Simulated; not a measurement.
# HfPbO3: what a guessed cell relaxes into

Where does this trial cell of HfPbO3 go when cell and atoms are let free?

Program: an electronic-structure code. Level of theory: DFT PBE, scalar-relativistic, plane waves, PAW. These are calculated values, not measurements.

### Step 1. The system as given

The structure is tetragonal, space group P4/mmm (No. 123). The conventional cell has a = 4.055 Å, b = 4.055 Å, c = 5.558 Å, α = 90.00°, β = 90.00°, γ = 90.00°. Hf (site symmetry 4/mmm) has 2 O at 1.88 Å as nearest neighbours. Around Pb (site symmetry 4/mmm) lie 2 O at 2.78 Å and 4 Hf at 2.87 Å. Around O (site symmetry 4mm) lie 1 O at 1.79 Å and 1 Hf at 1.88 Å. O (site symmetry 4/mmm) is surrounded by 2 Pb at 2.78 Å.

As a file:

```cif
data_structure
_symmetry_space_group_name_H-M 'P 1'
_symmetry_Int_Tables_number 1
_cell_length_a 4.0546
_cell_length_b 4.0546
_cell_length_c 5.5577
_cell_angle_alpha 90.000
_cell_angle_beta 90.000
_cell_angle_gamma 90.000
_cell_volume 91.37
loop_
_atom_site_label
_atom_site_type_symbol
_atom_site_fract_x
_atom_site_fract_y
_atom_site_fract_z
_atom_site_occupancy
Hf1 Hf 0.50000 0.50000 0.50000 1
Pb1 Pb 0.00000 0.00000 0.50000 1
O1 O 0.50000 0.50000 0.83913 1
O2 O 0.50000 0.50000 0.16087 1
O3 O 0.00000 0.00000 0.00000 1
```

A structure generator made this guess: random cell by space group and Wyckoff sites (P4/mmm, No. 123). Its size is a rough estimate.

### Step 2. A first look at the guess

The input, input.yaml:

```yaml
crystal:
  lattice:
    - [4.05461391, 0.0, 0.0]
    - [0.0, 4.05461391, 0.0]
    - [0.0, 0.0, 5.55767509]
  atoms:
    - { symbol: Hf, position: [0.5, 0.5, 0.5] }
    - { symbol: Pb, position: [0.0, 0.0, 0.5] }
    - { symbol: O, position: [0.5, 0.5, 0.8391255] }
    - { symbol: O, position: [0.5, 0.5, 0.1608745] }
    - { symbol: O, position: [0.0, 0.0, 0.0] }
basis:
  ecutwfc: 420
kpoints:
  mp_grid: { grid: [4, 4, 4] }
hamiltonian:
  xc: pbe
scf:
  occupations: { method: gaussian, width: 0.1 }
  lower_state_search: "off"
output:
  forces: true
  stress: true
  eigenvalues: true
```

Command:

```sh
> dft run input.yaml --threads 1 --pin off --max-ram 2560MiB --backend cpu --events-out ev --progress --plain --runs-dir out
```

Standard output, cut to the lines that bear on the results:

```text
Warning: RAYON_NUM_THREADS=1 ignored (pool sized by the plan → 1); use --threads N
[...]
Pseudopotentials: kind: paw
Pseudopotential: Hf, paw, valence charge 26, recommended cutoff 420 eV (normal), Hf.paw
Pseudopotential: Pb, paw, valence charge 14, recommended cutoff 420 eV (normal), Pb.paw
Pseudopotential: O, paw, valence charge 6, recommended cutoff 420 eV (normal), O.paw
Functional definition: PBE
[...]
Crystal: 5 atoms, lattice volume = 91.368 Å³
Basis set: ecut = 420 eV, 1819 PW (Γ), exchange–correlation on 60×60×80 points (8 copies of the dense FFT grid, shifted against one another)
Bands: 35, of which v1, the nominal top of the filled ones, is band 29 counted from 1 (28 counted from 0)
Symmetry: 16 space group operations
[...]
SCF converged after 10 iterations
Free energy (F): -29321.508632 eV
[...]
E sigma→0 (E₀):  -29321.482224 eV
Entropy (-TS):   -0.052815 eV (-10.563 meV/atom)
Fermi energy:    7.671662 eV
[...]
--- Forces (eV/Å), atoms counted from 1 ---
  atom   1  Hf     0.00000000     0.00000000     0.00000000
  atom   2  Pb    -0.00000000     0.00000000     0.00000000
  atom   3  O      0.00000000     0.00000000     0.97048567
  atom   4  O      0.00000000     0.00000000    -0.97048567
  atom   5  O     -0.00000000    -0.00000000     0.00000000
[...]
--- Stress (GPa, compression-positive) ---
       13.394857       0.000000       0.000000
        0.000000      13.394857       0.000000
        0.000000       0.000000     -19.282544
  P = ⅓ Tr σ = 2.5024 GPa (25.024 kbar)
--- Band table (eV; the first three rows and the last of 18) ---
[...]
```

Wall time 4.4 s (1 thread of Arm Neoverse V2, shared host); peak memory 0.37 GiB.

The probe gives pressure 2.5 GPa, largest force 0.97 eV/Å, gap on this mesh none (metal). A guess like this is first relaxed loosely on the coarse mesh.

(Continued in part 2 of 3.)
